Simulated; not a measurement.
# CdAg2: properties of a relaxed candidate, part 2 of 4

Aim: for this structure of CdAg2, compute bands, density of states and charges, tighten the relaxation, compute its phonons and repeat the electronic structure at other levels of theory.

DFT PBE, scalar-relativistic, plane waves, PAW. The steps go on from the part before.

### 3 A stricter relaxation, on the response runs' mesh and smearing

input.yaml reads:

```yaml
crystal:
  lattice:
    - [0.0, 3.9307167436, 3.9307167436]
    - [3.9307167436, 0.0, 3.9307167436]
    - [3.9307167436, 3.9307167436, 0.0]
  atoms:
    - { symbol: Cd, position: [0.0, 0.0, 0.0] }
    - { symbol: Cd, position: [0.25, 0.25, 0.25] }
    - { symbol: Ag, position: [0.625, 0.625, 0.625] }
    - { symbol: Ag, position: [0.125, 0.625, 0.625] }
    - { symbol: Ag, position: [0.625, 0.625, 0.125] }
    - { symbol: Ag, position: [0.625, 0.125, 0.625] }
basis:
  ecutwfc: 420
kpoints:
  mp_grid: { grid: [8, 8, 8] }
hamiltonian:
  xc: pbe
scf:
  occupations: { method: fermi_dirac, width: 0.15 }
output:
  forces: true
  stress: true
  eigenvalues: true
relax:
  adjacent_minimum: "off"
  f_tol: 0.001
  max_steps: 60
  cell: { stress_tol: 0.01 }
```

The run is started by

```console
$ dft run input.yaml --threads 1 --pin off --max-ram 2048MiB --backend cpu --events-out ev --progress --plain --runs-dir out
```

The program printed:

```text
Warning: RAYON_NUM_THREADS=1 ignored (pool sized by the plan → 1); use --threads N
band count auto-derived: 71 (N_el = 116.0; filled up to band 58; 70 by the electrons, moments and atoms)
Engine: dft, aarch64-unknown-linux-gnu
Pseudopotentials: kind: paw
Pseudopotential: Cd, paw, valence charge 20, recommended cutoff 420 eV (normal), Cd.paw
Pseudopotential: Ag, paw, valence charge 19, recommended cutoff 420 eV (normal), Ag.paw
Functional definition: PBE
  parameter kappa = 0.804
  parameter beta = 0.06672455060314922
  exchange = pbe_x(kappa = kappa, mu = beta*pi^2/3)
  correlation = pbe_c(beta = beta)
Crystal: 6 atoms, lattice volume = 121.463 Å³
Basis set: ecut = 420 eV, 2421 PW (Γ), exchange–correlation on 80×80×80 points (8 copies of the dense FFT grid, shifted against one another)
Bands: 71, of which v1, the nominal top of the filled ones, is band 58 counted from 1 (57 counted from 0)
Symmetry: 48 space group operations
Space group: Fd-3m (ITA 227), of the structure as read, at distance tolerance 5.0e-5 Å
k-points: 29 of 512
Non-local potential: Cd, projectors of the file, l = 0: 3, l = 1: 2, l = 2: 2, l = 3: 1
Non-local potential: Ag, projectors of the file, l = 0: 3, l = 1: 2, l = 2: 2, l = 3: 1
PAW form: soft (Blöchl's): semilocal exchange-correlation on the pseudo side does not see the compensation charge
PAW one-centre angular grid: Cd, 590 points (default); XC on 64 Gauss nodes
PAW one-centre angular grid: Ag, 590 points (default); XC on 64 Gauss nodes
Initial density: superposition of atomic densities (neutral atoms: chi_scale 0, normalization atom), corrected by the library's trained network
Initial wavefunctions: pseudopotential atomic-orbital guess
Functional: x = pbe(κ = 0.804, μ = 0.2195149727645171), c = pbe(β = 0.06672455060314922)
SCF iter   1: F=—  HF=-46871.017240 eV  |F-HF|=—  |Δ(HF+E_count)|=         —  Δρ=1.42e-3  dr2=5.37e-3  ethr=1.77e-3  ⟨swp⟩=5.2  Hψ=6525  notcnv=0  defer=44
preconditioner: auto → Kerker (q_TF=auto, 2.707 Å⁻¹)  [metal: Δε(μ)=0.009 eV  Ē_g=11.329 eV  σ=0.150 eV  W_gap=0.02  n_scr=50 (ndim 8)  ℏωp=27.8 eV  f_vac=0.000  D(μ)=1.79/eV (n_scr^D=14)]
SCF iter   2: F=—  HF=-46871.018941 eV  |F-HF|=—  |Δ(HF+E_count)|=   1.70e-3  Δρ=8.75e-4  dr2=2.41e-3  ethr=4.63e-6  ⟨swp⟩=2.0  Hψ=3042  notcnv=0  defer=44
SCF iter   3: F=—  HF=-46871.018431 eV  |F-HF|=—  |Δ(HF+E_count)|=   5.09e-4  Δρ=3.22e-4  dr2=3.97e-4  ethr=2.08e-6  ⟨swp⟩=1.9  Hψ=2167  notcnv=0  defer=44
SCF iter   4: F=—  HF=-46871.018340 eV  |F-HF|=—  |Δ(HF+E_count)|=   9.18e-5  Δρ=1.22e-4  dr2=1.41e-5  ethr=3.43e-7  ⟨swp⟩=2.0  Hψ=2583  notcnv=0  defer=44
SCF iter   5: F=—  HF=-46871.018323 eV  |F-HF|=—  |Δ(HF+E_count)|=   1.64e-5  Δρ=2.39e-5  dr2=1.42e-6  ethr=1.22e-8  ⟨swp⟩=2.0  Hψ=2693  notcnv=0  defer=44
SCF iter   6: F=-46871.018323 eV  HF=-46871.018323 eV  |F-HF|=5.20e-9  |Δ(HF+E_count)|=   2.38e-7  Δρ=8.01e-6  dr2=6.93e-8  ethr=8.62e-11  ⟨swp⟩=8.4  Hψ=9259  notcnv=0
SCF 1 converged in 6 iterations: F = -46871.018323 eV  dr2 = 6.93e-8
relax step   1: F+E_penalty+E_count = -46871.01832295 eV  Δ(F+E_penalty+E_count) = +0.000e0 eV  max|allowed force component| = 2.313e-18 eV/Å  Δτ_max = 0.0000 Å  P = -0.061 GPa  Ω = 121.463 Å³  (6 SCF iters, dr2 threshold 1.00e-7 eV, accepted)
Crystal: 6 atoms, lattice volume = 121.319 Å³
Initial density: handed on by an earlier stage of this run
Initial wavefunctions: those handed on with the density
iter 1 solved again at ethr=8.43e-9 eV; its pass at ethr=3.10e-3 eV (dr2=9.77e-6 eV) is discarded
SCF iter   1: F=—  HF=-46871.018400 eV  |F-HF|=—  |Δ(HF+E_count)|=         —  Δρ=1.01e-4  dr2=1.64e-5  ethr=8.43e-9  ⟨swp⟩=2.0  Hψ=7634  notcnv=0
preconditioner: auto → Kerker (q_TF=auto, 2.708 Å⁻¹)  [metal: Δε(μ)=0.015 eV  Ē_g=11.324 eV  σ=0.150 eV  W_gap=0.03  n_scr=50 (ndim 8)  ℏωp=27.8 eV  f_vac=0.000  D(μ)=1.80/eV (n_scr^D=14)]
SCF iter   2: F=—  HF=-46871.018398 eV  |F-HF|=—  |Δ(HF+E_count)|=   2.18e-6  Δρ=4.08e-5  dr2=2.36e-6  ethr=8.43e-9  ⟨swp⟩=2.0  Hψ=2717  notcnv=0
SCF iter   3: F=—  HF=-46871.018398 eV  |F-HF|=—  |Δ(HF+E_count)|=   4.15e-7  Δρ=1.87e-5  dr2=4.30e-7  ethr=2.04e-9  ⟨swp⟩=1.0  Hψ=2059  notcnv=0
SCF iter   4: F=—  HF=-46871.018398 eV  |F-HF|=—  |Δ(HF+E_count)|=   1.53e-8  Δρ=3.58e-6  dr2=1.31e-8  ethr=3.71e-10  ⟨swp⟩=2.5  Hψ=3238  notcnv=0
SCF iter   5: F=-46871.018398 eV  HF=-46871.018398 eV  |F-HF|=1.16e-9  |Δ(HF+E_count)|=   2.29e-9  Δρ=1.07e-6  dr2=1.75e-9  ethr=7.99e-12  ⟨swp⟩=4.2  Hψ=6309  notcnv=0
SCF 2 converged in 5 iterations: F = -46871.018398 eV  dr2 = 1.75e-9
relax step   2: F+E_penalty+E_count = -46871.01839774 eV  Δ(F+E_penalty+E_count) = -7.478e-5 eV  max|allowed force component| = 2.024e-17 eV/Å  Δτ_max = 0.0000 Å  P = +0.020 GPa  Ω = 121.319 Å³  energy of the carried Pulay correction = +5.623e-5 eV  (5 SCF iters, dr2 threshold 9.27e-9 eV, accepted)
Crystal: 6 atoms, lattice volume = 121.354 Å³
iter 1 solved again at ethr=4.85e-10 eV; its pass at ethr=3.10e-3 eV (dr2=5.62e-7 eV) is discarded
SCF iter   1: F=—  HF=-46871.018385 eV  |F-HF|=—  |Δ(HF+E_count)|=         —  Δρ=2.49e-5  dr2=9.71e-7  ethr=4.85e-10  ⟨swp⟩=2.0  Hψ=7634  notcnv=0
preconditioner: auto → Kerker (q_TF=auto, 2.708 Å⁻¹)  [metal: Δε(μ)=0.015 eV  Ē_g=11.323 eV  σ=0.150 eV  W_gap=0.02  n_scr=50 (ndim 8)  ℏωp=27.8 eV  f_vac=0.000  D(μ)=1.80/eV (n_scr^D=14)]
SCF iter   2: F=—  HF=-46871.018386 eV  |F-HF|=—  |Δ(HF+E_count)|=   1.23e-6  Δρ=9.76e-6  dr2=1.30e-7  ethr=4.85e-10  ⟨swp⟩=2.0  Hψ=2718  notcnv=0
SCF iter   3: F=—  HF=-46871.018386 eV  |F-HF|=—  |Δ(HF+E_count)|=   2.59e-8  Δρ=4.40e-6  dr2=2.20e-8  ethr=1.12e-10  ⟨swp⟩=1.0  Hψ=2060  notcnv=0
SCF iter   4: F=-46871.018386 eV  HF=-46871.018386 eV  |F-HF|=1.46e-11  |Δ(HF+E_count)|=   1.50e-9  Δρ=8.27e-7  dr2=6.16e-10  ethr=1.00e-12  ⟨swp⟩=2.3  Hψ=7652  notcnv=0
SCF 3 converged in 4 iterations: F = -46871.018386 eV  dr2 = 6.16e-10
relax step   3: F+E_penalty+E_count = -46871.01838608 eV  Δ(F+E_penalty+E_count) = +1.166e-5 eV  max|allowed force component| = 1.523e-17 eV/Å  Δτ_max = 0.0000 Å  P = -0.000 GPa  Ω = 121.354 Å³  energy of the carried Pulay correction = +4.236e-5 eV  (4 SCF iters, dr2 threshold 9.96e-10 eV, accepted)
Initial wavefunctions: pseudopotential atomic-orbital guess (no wavefunctions were taken with the density)
iter 1 solved again at ethr=5.10e-9 eV; its pass at ethr=3.10e-3 eV (dr2=5.91e-6 eV) is discarded
SCF iter   1: F=—  HF=-46871.018349 eV  |F-HF|=—  |Δ(HF+E_count)|=         —  Δρ=2.25e-6  dr2=1.31e-9  ethr=5.10e-9  ⟨swp⟩=4.0  Hψ=11991  notcnv=0
SCF iter   2: F=—  HF=-46871.018350 eV  |F-HF|=—  |Δ(HF+E_count)|=   1.45e-6  Δρ=1.26e-6  dr2=5.90e-10  ethr=1.13e-12  ⟨swp⟩=2.4  Hψ=3779  notcnv=0
SCF iter   3: F=—  HF=-46871.018350 eV  |F-HF|=—  |Δ(HF+E_count)|=  2.47e-10  Δρ=4.19e-7  dr2=1.35e-10  ethr=1.00e-12  ⟨swp⟩=1.0  Hψ=2059  notcnv=0
SCF iter   4: F=—  HF=-46871.018350 eV  |F-HF|=—  |Δ(HF+E_count)|=  1.46e-11  Δρ=9.70e-8  dr2=2.66e-11  ethr=1.00e-12  ⟨swp⟩=1.0  Hψ=2059  notcnv=0
SCF iter   5: F=—  HF=-46871.018350 eV  |F-HF|=—  |Δ(HF+E_count)|=    0.00e0  Δρ=4.21e-8  dr2=5.35e-12  ethr=1.00e-12  ⟨swp⟩=1.0  Hψ=2059  notcnv=0
SCF iter   6: F=-46871.018350 eV  HF=-46871.018350 eV  |F-HF|=1.46e-11  |Δ(HF+E_count)|=  1.46e-11  Δρ=2.12e-8  dr2=4.50e-13  ethr=1.00e-12  ⟨swp⟩=5.3  Hψ=6991  notcnv=0
SCF 4 converged in 6 iterations: F = -46871.018350 eV  dr2 = 4.50e-13
relax step   4: F+E_penalty+E_count = -46871.01835012 eV  Δ(F+E_penalty+E_count) = +3.596e-5 eV  max|allowed force component| = 1.311e-17 eV/Å  Δτ_max = 0.0000 Å  P = +0.000 GPa  Ω = 121.354 Å³  stress off target by 1.78e-4 GPa  SCF on the basis re-selected at this cell (its energy is not comparable with the rows above)  (6 SCF iters)
basis re-selected at this cell: Δ(F+E_penalty+E_count) = +3.596e-5 eV, ΔP = +0.000 GPa vs the last step (what re-selecting the basis moved, of the pressure what is left beyond the Pulay correction that the steps carried, after the strain that the cell walked since its last selection, with what the two solves' SCF thresholds leave and, on support functions, any second-order correction that the steps lacked; it is no measure of the basis error at this ecutwfc). This SCF's stress stands 1.78e-4 GPa from its target on what of the cell is left free (relax.cell.stress_tol is 1.00e-2 GPa) and its largest allowed force component is 1.31e-17 eV/Å (relax.f_tol is 1.00e-3 eV/Å): within both
SCF converged after 6 iterations
Free energy (F): -46871.018350 eV
Harris-Foulkes:  -46871.018350 eV  (|F-HF|=1.46e-11)
Internal energy: -46870.884367 eV  (E = F + TS)
E sigma→0 (E₀):  -46870.951358 eV
Entropy (-TS):   -0.133983 eV (-22.331 meV/atom)
Fermi energy:    14.603021 eV
--- Per-component energies (eV) ---
  E_band       = -1918.333343
  E_kinetic    = 3117.344562
  E_local      = -15761.638569  (includes V_loc(G=0)·N_el)
  E_nonlocal   = 384.396798
  E_hartree    = 7224.254205
  E_xc         = -1092.319288
  E_vxc        = -1381.932199  (∫ρ·V_xc dr)
  E_paw        = -23773.352419  (= ΣΔE_a)
  E_vpaw       = -2725.013682  (= ΣTr[D̂ρ^β])
  E_aug_tail   = 0.001253  (compensation charges beyond the density's cutoff)
  E_ewald      = -16969.570908
  E_smearing   = -0.133983  (= −TS)
  E_closure    = 0.000000  (closes the sum)
  Σ components = -46871.018350   (vs F -46871.018350, Δ=0.00e0)
--- Forces (eV/Å), atoms counted from 1 ---
  atom   1  Cd     0.00000000     0.00000000     0.00000000
  atom   2  Cd    -0.00000000    -0.00000000    -0.00000000
  atom   3  Ag    -0.00000000    -0.00000000    -0.00000000
  atom   4  Ag    -0.00000000     0.00000000    -0.00000000
  atom   5  Ag    -0.00000000     0.00000000     0.00000000
  atom   6  Ag     0.00000000     0.00000000    -0.00000000
  max |Σ_I F_I| component: 4.63e-18 eV/Å
--- Stress (GPa, compression-positive) ---
        0.000178       0.000000       0.000000
        0.000000       0.000178      -0.000000
        0.000000       0.000000       0.000178
  P = ⅓ Tr σ = 0.0002 GPa (0.002 kbar)
--- Band table (eV; the first three rows and the last of 29) ---
  k-point 0: bands = ["-88.0210", "-88.0206", "-77.3690", "-77.3488", "-77.3488", "-77.3488", "-49.0773", "-49.0773", "-49.0773", "-49.0741", "-49.0741", "-49.0741", "-40.9910", "-40.8849", "-40.8849", "-40.8849", "-40.8527", "-40.8527", "-40.7804", "-40.7804", "-40.7804", "-40.7634", "-40.7634", "-40.7634", "5.9248", "5.9248", "5.9248", "5.9408", "5.9408", "6.1962", "6.1962", "6.1962", "6.2245", "6.2245", "6.9250", "7.9077", "8.8004", "8.8004", "8.8004", "9.2313", "9.2313", "9.4106", "9.4106", "9.4106", "10.8619", "10.8619", "10.8619", "11.0166", "11.0166", "11.0795", "11.0795", "11.0795", "12.0080", "12.0080", "12.0080", "14.3289", "15.3404", "15.3404", "15.3404", "16.5408", "16.9351", "17.6180", "17.6180", "17.6180", "18.7146", "18.7146", "20.1442", "20.1442", "20.1442", "26.4105", "26.4105"]
  k-point 1: bands = ["-88.0210", "-88.0206", "-77.3684", "-77.3493", "-77.3488", "-77.3488", "-49.0773", "-49.0773", "-49.0772", "-49.0741", "-49.0740", "-49.0740", "-40.9858", "-40.8836", "-40.8827", "-40.8827", "-40.8514", "-40.8514", "-40.7830", "-40.7830", "-40.7804", "-40.7701", "-40.7644", "-40.7644", "5.9001", "5.9001", "5.9350", "5.9693", "5.9693", "6.1762", "6.1809", "6.1809", "6.2346", "6.2346", "7.0514", "7.9781", "8.8159", "8.8576", "8.8576", "9.2592", "9.2592", "9.3959", "9.4664", "9.4664", "10.8263", "10.8263", "10.8585", "10.9512", "10.9740", "10.9740", "11.0748", "11.0748", "11.8488", "11.8488", "12.0079", "13.8679", "14.6645", "15.3566", "15.3566", "16.5965", "17.0257", "17.5147", "17.5147", "18.5472", "18.5472", "18.6902", "20.7890", "20.9101", "20.9101", "25.6082", "25.9627"]
  k-point 2: bands = ["-88.0209", "-88.0206", "-77.3669", "-77.3509", "-77.3488", "-77.3488", "-49.0773", "-49.0773", "-49.0771", "-49.0742", "-49.0739", "-49.0739", "-40.9726", "-40.8785", "-40.8774", "-40.8774", "-40.8467", "-40.8467", "-40.7914", "-40.7914", "-40.7887", "-40.7804", "-40.7660", "-40.7660", "5.8878", "5.8878", "5.9415", "5.9869", "5.9869", "6.1464", "6.1656", "6.1656", "6.2405", "6.2405", "7.4135", "8.1757", "8.8680", "8.9913", "8.9913", "9.3526", "9.3526", "9.3576", "9.6444", "9.6444", "10.6136", "10.6643", "10.6643", "10.8503", "10.9028", "10.9028", "11.0647", "11.0647", "11.4738", "11.4738", "12.0079", "12.4097", "14.6027", "15.3081", "15.3081", "16.0473", "17.1410", "17.1410", "17.7640", "18.9951", "18.9951", "20.6200", "22.2831", "22.3199", "22.3199", "23.9727", "24.5031"]
  k-point 28: bands = ["-88.0208", "-88.0208", "-77.3589", "-77.3589", "-77.3488", "-77.3488", "-49.0776", "-49.0776", "-49.0756", "-49.0756", "-49.0736", "-49.0736", "-40.9077", "-40.9077", "-40.8544", "-40.8544", "-40.8289", "-40.8289", "-40.8247", "-40.8247", "-40.7946", "-40.7946", "-40.7819", "-40.7819", "5.8548", "5.8548", "5.9989", "5.9989", "6.0458", "6.0458", "6.1006", "6.1006", "6.2964", "6.2964", "8.9708", "8.9708", "9.1655", "9.1655", "9.3864", "9.3864", "9.7514", "9.7514", "9.9431", "9.9431", "10.1037", "10.1037", "10.4366", "10.4366", "10.4958", "10.4958", "10.7033", "10.7033", "11.0610", "11.0610", "11.7028", "11.7028", "11.9840", "11.9840", "16.7498", "16.7498", "17.3449", "17.3449", "21.8555", "21.8555", "22.1499", "22.1499", "22.2338", "22.2338", "22.7756", "22.7756", "25.6374"]
--- Relaxed structure (3 steps of the walk, 3 accepted, 1 SCFs on fresh bases) ---
  F+E_penalty+E_count = -46871.01835012 eV   max|allowed force component| = 1.311e-17 eV/Å   (the final SCF, on the basis selected at the relaxed cell)
  cell:  # Å, volume = 121.3545 Å³
    - [-6.846906169203448e-35, 3.9295420921754993, 3.9295420921754993]
    - [3.9295420921754993, 7.961518801399358e-36, 3.9295420921754993]
    - [3.9295420921754993, 3.9295420921754993, 3.1846075205597414e-36]
  atoms:
    - { symbol: Cd, position: [-1.7670901433120465e-35, 2.42620391777332e-35, -8.716576975476585e-36] }
    - { symbol: Cd, position: [0.25, 0.25, 0.25] }
    - { symbol: Ag, position: [0.625, 0.625, 0.625] }
    - { symbol: Ag, position: [0.1250000000000001, 0.625, 0.625] }
    - { symbol: Ag, position: [0.625, 0.625, 0.1250000000000001] }
    - { symbol: Ag, position: [0.625, 0.1250000000000001, 0.625] }
```

Wall time 54 s (1 thread of Arm Neoverse V1, shared host); peak memory 0.5 GiB.

The steps of the relaxation:

| step | energy from step 1 (eV/cell) | largest force component (eV/Å) | pressure (GPa) | volume (Å³) |
| --- | --- | --- | --- | --- |
| 1 | 0.0000 | 0.0000 | -0.06 | 121.46 |
| 2 | -0.0001 | 0.0000 | 0.02 | 121.32 |
| 3 | -0.0001 | 0.0000 | 0.00 | 121.35 |
| 4 | 0.0000 | 0.0000 | 0.00 | 121.35 |

Step 1 is the start. Step 4 repeats the geometry before it on a plane-wave basis chosen anew for that cell, so its energy need not be comparable with the rows above.

Lengths and angles in the start's conventional setting:

|  | before | after | change |
| --- | --- | --- | --- |
| a (Å) | 7.861 | 7.859 | 0.0 % |
| b (Å) | 7.861 | 7.859 | 0.0 % |
| c (Å) | 7.861 | 7.859 | 0.0 % |
| volume (Å³/atom) | 20.24 | 20.23 | -0.1 % |
| shortest distance (Å) | 2.779 | 2.779 | 0.0 % |
| space group (0.01 Å) | Fd-3m | Fd-3m | same |

The run keeps the 48 symmetry operations of the start, so it could not have lowered the symmetry.

### 4 Phonons at the zone centre

input.yaml, as its differences from that of step 3:

```diff
@@ -2,5 +2,5 @@
   lattice:
-    - [0.0, 3.9307167436, 3.9307167436]
-    - [3.9307167436, 0.0, 3.9307167436]
-    - [3.9307167436, 3.9307167436, 0.0]
+    - [0.0, 3.9295420922, 3.9295420922]
+    - [3.9295420922, 0.0, 3.9295420922]
+    - [3.9295420922, 3.9295420922, 0.0]
   atoms:
@@ -21,9 +21,5 @@
 output:
-  forces: true
-  stress: true
   eigenvalues: true
-relax:
-  adjacent_minimum: "off"
-  f_tol: 0.001
-  max_steps: 60
-  cell: { stress_tol: 0.01 }
+phonons:
+  method: dfpt
+  eigenvectors: true
```

The run is started by

```console
$ dft run input.yaml --threads 1 --pin off --max-ram 2048MiB --backend cpu --events-out ev --progress --plain --runs-dir out
```

The program printed:

```text
Warning: RAYON_NUM_THREADS=1 ignored (pool sized by the plan → 1); use --threads N
band count auto-derived: 71 (N_el = 116.0; filled up to band 58; 70 by the electrons, moments and atoms)
[... 9 set-up lines as earlier in the session ...]
Crystal: 6 atoms, lattice volume = 121.354 Å³
Basis set: ecut = 420 eV, 2421 PW (Γ), exchange–correlation on 80×80×80 points (8 copies of the dense FFT grid, shifted against one another)
Bands: 71, of which v1, the nominal top of the filled ones, is band 58 counted from 1 (57 counted from 0)
[... 1 set-up line as earlier in the session ...]
k-points: 150 of 512 (irreducible under 2 space group operations, time reversal used)
[... 8 set-up lines as earlier in the session ...]
SCF iter   1: F=—  HF=-46871.017269 eV  |F-HF|=—  |Δ(HF+E_count)|=         —  Δρ=1.42e-3  dr2=5.37e-3  ethr=1.77e-3  ⟨swp⟩=5.3  Hψ=33729  notcnv=0  defer=203
preconditioner: auto → Kerker (q_TF=auto, 2.708 Å⁻¹)  [metal: Δε(μ)=0.009 eV  Ē_g=11.335 eV  σ=0.150 eV  W_gap=0.02  n_scr=50 (ndim 8)  ℏωp=27.8 eV  f_vac=0.000  D(μ)=1.79/eV (n_scr^D=14)]
SCF iter   2: F=—  HF=-46871.018963 eV  |F-HF|=—  |Δ(HF+E_count)|=   1.69e-3  Δρ=8.76e-4  dr2=2.41e-3  ethr=4.63e-6  ⟨swp⟩=2.0  Hψ=15788  notcnv=0  defer=206
SCF iter   3: F=—  HF=-46871.018457 eV  |F-HF|=—  |Δ(HF+E_count)|=   5.06e-4  Δρ=3.21e-4  dr2=3.96e-4  ethr=2.08e-6  ⟨swp⟩=1.9  Hψ=11392  notcnv=0  defer=206
SCF iter   4: F=—  HF=-46871.018352 eV  |F-HF|=—  |Δ(HF+E_count)|=   1.05e-4  Δρ=1.22e-4  dr2=1.42e-5  ethr=3.42e-7  ⟨swp⟩=2.0  Hψ=13384  notcnv=0  defer=206
SCF iter   5: F=—  HF=-46871.018349 eV  |F-HF|=—  |Δ(HF+E_count)|=   3.33e-6  Δρ=2.39e-5  dr2=1.40e-6  ethr=1.22e-8  ⟨swp⟩=2.0  Hψ=13940  notcnv=0  defer=206
SCF iter   6: F=—  HF=-46871.018350 eV  |F-HF|=—  |Δ(HF+E_count)|=   1.49e-6  Δρ=7.88e-6  dr2=6.79e-8  ethr=1.21e-9  ⟨swp⟩=2.0  Hψ=11745  notcnv=0  defer=206
SCF iter   7: F=—  HF=-46871.018350 eV  |F-HF|=—  |Δ(HF+E_count)|=   7.63e-9  Δρ=1.99e-6  dr2=4.92e-9  ethr=5.85e-11  ⟨swp⟩=2.0  Hψ=13940  notcnv=0  defer=206
SCF iter   8: F=—  HF=-46871.018350 eV  |F-HF|=—  |Δ(HF+E_count)|=  1.24e-10  Δρ=8.36e-7  dr2=4.87e-10  ethr=4.24e-12  ⟨swp⟩=2.0  Hψ=18070  notcnv=0  defer=206
SCF iter   9: F=—  HF=-46871.018350 eV  |F-HF|=—  |Δ(HF+E_count)|=  9.46e-11  Δρ=1.47e-7  dr2=1.25e-11  ethr=1.00e-12  ⟨swp⟩=2.0  Hψ=14421  notcnv=0  defer=206
SCF iter  10: F=-46871.018350 eV  HF=-46871.018350 eV  |F-HF|=0.00e0  |Δ(HF+E_count)|=  1.46e-11  Δρ=2.92e-8  dr2=8.07e-13  ethr=1.00e-12  ⟨swp⟩=10.3  Hψ=48048  notcnv=0
SCF 1 converged in 10 iterations: F = -46871.018350 eV  dr2 = 8.07e-13
DFPT response loops at Γ: preconditioner auto → Kerker (q_TF=auto, 2.708 Å⁻¹) (partly filled bands, converged f_vac=0.000); β = 1.00, the filter's whole step (`scf.mixing.beta` (0.50) is not read by the response loops under this deck's `scf.mixing.preconditioner`; to damp them name `kerker` or `kerker_dos`, under which they read `scf.mixing.beta`, and type it under 1.00, their step now; both keys bind the ground state too); Broyden in place of MSR1
the run's response loops start from zero, take more passes and end by a threshold: the memory limit or budget leaves too little room for the subspace of the ground state's own states beside the solves, or none could be made (phonons.method)
```

Wall time 10 min (1 thread of Arm Neoverse V1, shared host).

Time ran out before the run ended; nothing from it is used below.

(Part 2 of 4 ends here.)
